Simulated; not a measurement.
# KB5F: one candidate of a structure search

Where does this trial cell of KB5F go when cell and atoms are let free?

Method: DFT PBE, scalar-relativistic, plane waves, PAW.

## (1) The system as given

Symmetry: P6/mmm, No. 191, hexagonal system. The conventional cell has a = 4.855 Å, b = 4.855 Å, c = 6.482 Å, α = 90.00°, β = 90.00°, γ = 120.00°. K (site symmetry 6/mmm) is surrounded by 12 B at 2.43 to 2.80 Å and 2 F at 3.24 Å. Around B (site symmetry mmm) lie 2 B at 1.40 Å. Around B (site symmetry -6m2) lie 3 B at 1.40 Å. F (site symmetry 6/mmm) has 2 K at 3.24 Å as nearest neighbours.

Coordinates:

```
CELL_PARAMETERS angstrom
4.85477 0.00000 0.00000
-2.42739 4.20436 0.00000
0.00000 0.00000 6.48156
ATOMIC_POSITIONS crystal
K 0.00000 0.00000 0.00000
B 0.50000 0.00000 0.00000
B 0.00000 0.50000 0.00000
B 0.50000 0.50000 0.00000
B 0.33333 0.66667 0.00000
B 0.66667 0.33333 0.00000
F 0.00000 0.00000 0.50000
```

A structure generator made this guess: random cell by space group and Wyckoff sites (P6/mmm, No. 191). The dimensions are guesses.

## (2) The guess as it stands, on a coarse mesh

Input file input.yaml:

```yaml
crystal:
  lattice:
    - [4.85477437, 0.0, 0.0]
    - [-2.42738719, 4.20435793, 0.0]
    - [0.0, 0.0, 6.48155644]
  atoms:
    - { symbol: K, position: [0.0, 0.0, 0.0] }
    - { symbol: B, position: [0.5, 0.0, 0.0] }
    - { symbol: B, position: [0.0, 0.5, 0.0] }
    - { symbol: B, position: [0.5, 0.5, 0.0] }
    - { symbol: B, position: [0.33333333, 0.66666667, 0.0] }
    - { symbol: B, position: [0.66666667, 0.33333333, 0.0] }
    - { symbol: F, position: [0.0, 0.0, 0.5] }
basis:
  ecutwfc: 420
kpoints:
  mp_grid: { grid: [6, 6, 4] }
hamiltonian:
  xc: pbe
scf:
  occupations: { method: gaussian, width: 0.1 }
  lower_state_search: "off"
output:
  forces: true
  stress: true
  eigenvalues: true
```

On the command line:

```sh
$ dft run input.yaml --threads 1 --pin off --max-ram 2048MiB --backend cpu --events-out ev --progress --plain --runs-dir out
```

What it wrote, cut to the lines that bear on the results:

```text
Warning: RAYON_NUM_THREADS=1 ignored (pool sized by the plan → 1); use --threads N
[...]
Pseudopotentials: kind: paw
Pseudopotential: K, paw, valence charge 9, recommended cutoff 420 eV (normal), K.paw
Pseudopotential: B, paw, valence charge 3, recommended cutoff 420 eV (normal), B.paw
Pseudopotential: F, paw, valence charge 7, recommended cutoff 420 eV (normal), F.paw
Functional definition: PBE
[...]
Crystal: 7 atoms, lattice volume = 132.296 Å³
Basis set: ecut = 420 eV, 2559 PW (Γ), exchange–correlation on 72×72×90 points (8 copies of the dense FFT grid, shifted against one another)
Bands: 23, of which v1, the nominal top of the filled ones, is band 16 counted from 1 (15 counted from 0)
Symmetry: 24 space group operations
[...]
E sigma→0 (E₀):  -3114.839622 eV
Entropy (-TS):   -0.040419 eV (-5.774 meV/atom)
Fermi energy:    -0.034871 eV
[...]
--- Forces (eV/Å), atoms counted from 1 ---
  atom   1  K      0.00000000     0.00000000     0.00000000
  atom   2  B      0.00000000    -0.00000000     0.00000000
  atom   3  B     -0.00000000     0.00000000     0.00000000
  atom   4  B      0.00000000     0.00000000     0.00000000
  atom   5  B      0.00000000    -0.00000000     0.00000000
  atom   6  B     -0.00000000     0.00000000     0.00000000
  atom   7  F      0.00000000     0.00000000     0.00000000
[...]
--- Stress (GPa, compression-positive) ---
       43.074252       0.000000       0.000000
        0.000000      43.074252       0.000000
        0.000000       0.000000      -4.913078
  P = ⅓ Tr σ = 27.0785 GPa (270.785 kbar)
--- Band table (eV; the first three rows and the last of 21) ---
[... band rows left out ...]
[...]
```

Run time: 5.2 s. Hardware: 1 thread of Arm Neoverse V1, shared host; peak memory 0.37 GiB.

Read-out: pressure 27.1 GPa, largest force 0.00 eV/Å, gap on this mesh none (metal). A guess like this is first relaxed loosely on the coarse mesh.

## (3) Spin check on a coarse mesh

Edit input.yaml of step 2 so:

```diff
@@ -12,3 +12,3 @@
     - { symbol: B, position: [0.66666667, 0.33333333, 0.0] }
-    - { symbol: F, position: [0.0, 0.0, 0.5] }
+    - { symbol: F, position: [0.0, 0.0, 0.5], spin: 1.0 }
 basis:
@@ -26 +26,4 @@
   eigenvalues: true
+  populations: true
+magnetization:
+  spin_polarized: true
```

On the command line:

```sh
$ dft run input.yaml --threads 1 --pin off --max-ram 2048MiB --backend cpu --events-out ev --progress --plain --runs-dir out
```

What it wrote, cut to the lines that bear on the results:

```text
[...]
SCF converged after 17 iterations
Magnetization: 0.3495 μB (15.6748 up, 15.3252 down)
Absolute magnetization: 0.3816 μB (∫|ρ↑−ρ↓|, with the PAW one-centre terms)
Spin contamination: 0.0199 ħ² per cell (⟨S²⟩ above its minimum at these occupations)
[...]
Free energy (F): -3114.903202 eV
[...]
E sigma→0 (E₀):  -3114.884078 eV
Entropy (-TS):   -0.038248 eV (-5.464 meV/atom)
Fermi energy:    0.072553 eV
[...]
  P = ⅓ Tr σ = 27.1280 GPa (271.280 kbar)
--- Band table (eV; the first three rows and the last of 42) ---
[... band rows left out ...]
[...]
--- Löwdin populations: 7 sites ---
  site symbol       q [e]    m [muB]
     0      K      7.9589    -0.0020
     1      B      2.7039    -0.0031
     2      B      2.7039    -0.0031
     3      B      2.7039    -0.0031
     4      B      3.5041    -0.0021
     5      B      3.5041    -0.0021
     6      F      7.5297     0.3693
  spilling = 0.012630 (of n_electrons = 31.000000)
```

Wall time 18 s (1 thread of Arm Neoverse V1, shared host); peak memory 0.41 GiB.

Per atom:

```
atom  moment in the atom's sphere (μB)  Löwdin electrons
  K1                              0.00              7.96
  B2                              0.00              2.70
  B3                              0.00              2.70
  B4                              0.00              2.70
  B5                              0.00              3.50
  B6                              0.00              3.50
  F7                              0.36              7.53
```

The Löwdin counts miss 0.39 of the 31 electrons, which the atomic orbitals do not span, so they are no charges.

The same cell is solved with trial moments on F. The largest site moment that stays is 0.36 μB and the cell's total 0.35 μB. The workflow keeps spin only above 0.25 μB on a site, so spin is kept from here on.

[end of part 1 of 3]
